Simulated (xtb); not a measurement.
# C2H10AsSSi+ (SMILES CS[SiH2][AsH2+]C): GFN1-xTB

Aim: the vertical singlet–triplet gap of C2H10AsSSi+ at GFN1-xTB, from 2 runs. 

The results are computed with xtb 6.7.1.

5 further runs of the same task are left out: 5 set aside as unsound or not needed.

### 1 The system as given

C2H10AsSSi+: 15 atoms, total charge +1, spin state singlet. As SMILES, `CS[SiH2][AsH2+]C`. Geometry: a GFN2-xTB relaxation, a rough one for these elements and not checked as a minimum. This is one conformer, not always the lowest.

Bond lengths: C1–S2 1.830 Å, S2–Si3 2.116 Å, Si3–As4 2.473 Å, As4–C5 1.944 Å, C1–H6 1.085 Å, C1–H7 1.091 Å, C1–H8 1.085 Å, Si3–H9 1.464 Å, Si3–H10 1.458 Å, As4–H11 1.473 Å, As4–H12 1.480 Å, C5–H13 1.093 Å, C5–H14 1.092 Å, C5–H15 1.093 Å. Some angles: C1–S2–Si3 101.9°, S2–Si3–As4 106.2°, Si3–As4–C5 114.5°, S2–C1–H6 106.0°, S2–C1–H7 110.1°, S2–C1–H8 110.2°, S2–Si3–H9 118.2°, S2–Si3–H10 108.9°, As4–Si3–H9 102.0°, As4–Si3–H10 99.5°.

### 2 Energy and gradient at GFN1-xTB

Input file in.coord:

```
$coord angs
    -1.2966000     0.3071800     2.2306400  C
     0.3044800     1.1678700     2.0176400  S
     1.4488100    -0.2881400     0.9936200  Si
     0.2115000    -0.7989400    -1.0852700  As
     0.0913000     0.6829600    -2.3384100  C
    -1.9686400     1.0322800     2.6786300  H
    -1.6869400    -0.0044500     1.2604700  H
    -1.1808300    -0.5408000     2.8982800  H
     1.5831000    -1.6132800     1.6006300  H
     2.6271100     0.3529000     0.4222100  H
     0.8079700    -1.8782100    -1.8911000  H
    -1.1666900    -1.3372100    -1.0657300  H
     1.0960200     1.0571500    -2.5504700  H
    -0.3778900     0.3649300    -3.2721600  H
    -0.4927100     1.4957600    -1.8990100  H
$end
```

Command:

```bash
$ xtb --gfn 1 --grad --chrg 1 --parallel 1 -- in.coord > in.out 2> xtb.err
```

The program printed, shortened:

```text
* xtb version 6.7.1
[...]
          :  # basis functions                  58          :
[...]
          :  # electrons                        32          :
[...]
          :  Hamiltonian                  GFN1-xTB          :
[...]
          :  net charge                          1          :
          :  unpaired electrons                  0          :
[...]
   *** convergence criteria satisfied after 13 iterations ***
[...]
         ::                     SUMMARY                     ::
         :::::::::::::::::::::::::::::::::::::::::::::::::::::
         :: total energy             -17.137104302616 Eh    ::
         :: gradient norm              0.036516740686 Eh/a0 ::
         :: HOMO-LUMO gap              4.739764261238 eV    ::
         ::.................................................::
         :: SCC energy               -17.288469301188 Eh    ::
         :: -> electrostatic           0.092806131643 Eh    ::
         :: repulsion energy           0.158202442587 Eh    ::
         :: dispersion energy         -0.006837444016 Eh    ::
         :: halogen bond corr.         0.000000000000 Eh    ::
         :: add. restraining           0.000000000000 Eh    ::
         :: total charge               1.000000000000 e     ::
         :::::::::::::::::::::::::::::::::::::::::::::::::::::
[...]
        16        2.0000           -0.5901424             -16.0586 (HOMO)
        17                         -0.4159593             -11.3188 (LUMO)
[...]
     #   Z sym  total        # sym  WBO       # sym  WBO       # sym  WBO
 ---------------------------------------------------------------------------
     1   6 C    3.956 --     8 H    0.988     7 H    0.983     6 H    0.980
                             2 S    0.903
     2  16 S    2.490 --     3 Si   1.458     1 C    0.903
     3  14 Si   4.154 --     2 S    1.458     9 H    0.891    10 H    0.886
                             4 As   0.666
     4  33 As   3.666 --     5 C    1.004    11 H    0.905    12 H    0.897
                             3 Si   0.666
     5   6 C    3.987 --     4 As   1.004    15 H    0.962    14 H    0.962
                            13 H    0.961
     6   1 H    1.003 --     1 C    0.980
     7   1 H    1.005 --     1 C    0.983
     8   1 H    1.002 --     1 C    0.988
     9   1 H    0.992 --     3 Si   0.891
[...]
          | TOTAL ENERGY              -17.137104302616 Eh   |
          | GRADIENT NORM               0.036516740686 Eh/α |
          | HOMO-LUMO GAP               4.739764261238 eV   |
           -------------------------------------------------
[...]
```

Standard error:

```text
normal termination of xtb
```

Run time: 0.059 s. Hardware: 1 thread of Intel Xeon Platinum 8488C (Sapphire Rapids), shared host.

### 3 The triplet, same level

Input file mol.xyz:

```xyz
15
start
C     -1.296600     0.307180     2.230640
S      0.304480     1.167870     2.017640
Si     1.448810    -0.288140     0.993620
As     0.211500    -0.798940    -1.085270
C      0.091300     0.682960    -2.338410
H     -1.968640     1.032280     2.678630
H     -1.686940    -0.004450     1.260470
H     -1.180830    -0.540800     2.898280
H      1.583100    -1.613280     1.600630
H      2.627110     0.352900     0.422210
H      0.807970    -1.878210    -1.891100
H     -1.166690    -1.337210    -1.065730
H      1.096020     1.057150    -2.550470
H     -0.377890     0.364930    -3.272160
H     -0.492710     1.495760    -1.899010
```

Command:

```bash
$ xtb mol.xyz --grad --gfn 1 -c 1 --uhf 2 | tee mol.out
```

The program printed, shortened:

```text
* xtb version 6.7.1
[...]
          :  # basis functions                  58          :
[...]
          :  # electrons                        32          :
[...]
          :  Hamiltonian                  GFN1-xTB          :
[...]
          :  net charge                          1          :
          :  unpaired electrons                  2          :
[...]
   *** convergence criteria satisfied after 18 iterations ***
[...]
         ::                     SUMMARY                     ::
         :::::::::::::::::::::::::::::::::::::::::::::::::::::
         :: total energy             -16.941915987534 Eh    ::
         :: gradient norm              0.043709771901 Eh/a0 ::
         :: HOMO-LUMO gap              0.078335692343 eV    ::
         ::.................................................::
         :: SCC energy               -17.093280986105 Eh    ::
         :: -> electrostatic           0.089676526209 Eh    ::
         :: repulsion energy           0.158202442587 Eh    ::
         :: dispersion energy         -0.006837444016 Eh    ::
         :: halogen bond corr.         0.000000000000 Eh    ::
         :: add. restraining           0.000000000000 Eh    ::
         :: total charge               1.000000000004 e     ::
         :::::::::::::::::::::::::::::::::::::::::::::::::::::
[...]
        17        0.8198           -0.4076643             -11.0931 (HOMO)
        18        0.1802           -0.4047855             -11.0148 (LUMO)
[...]
          | TOTAL ENERGY              -16.941915987534 Eh   |
          | GRADIENT NORM               0.043709771901 Eh/α |
          | HOMO-LUMO GAP               0.078335692343 eV   |
           -------------------------------------------------
[...]
```

Standard error:

```text
normal termination of xtb
```

Run time: 0.059 s. Hardware: 1 thread of Intel Xeon Platinum 8488C (Sapphire Rapids), shared host.

### 4 Summary of results

At GFN1-xTB:

| quantity | value |
| --- | --- |
| singlet: total energy | -17.13710 Eh |
| singlet: HOMO energy | -16.06 eV |
| singlet: LUMO energy | -11.32 eV |
| singlet: HOMO–LUMO gap | 4.74 eV |
| singlet: dispersion energy | -17.95 kJ/mol |
| singlet: largest force on an atom | 1.259 eV/Å |
| triplet: total energy | -16.94192 Eh |
| triplet: HOMO energy (partly filled) | -11.09 eV |
| triplet: LUMO energy | -11.01 eV |
| triplet: dispersion energy | -17.95 kJ/mol |
| triplet: largest force on an atom | 1.393 eV/Å |
| vertical energy of the triplet above the singlet | 5.311 eV |

What this shows: The method runs without spin polarisation, so open shells lack the exchange term that lowers high spin: such gaps come out too high and can have the wrong sign. The largest force (singlet) is 1.26 eV/Å: the shape isn't a stationary point for this species at this level. At this shape the triplet lies 5.31 eV (512 kJ/mol) above the singlet. Mulliken charges (triplet) run from -0.07 on C5 to +0.33 on Si3.
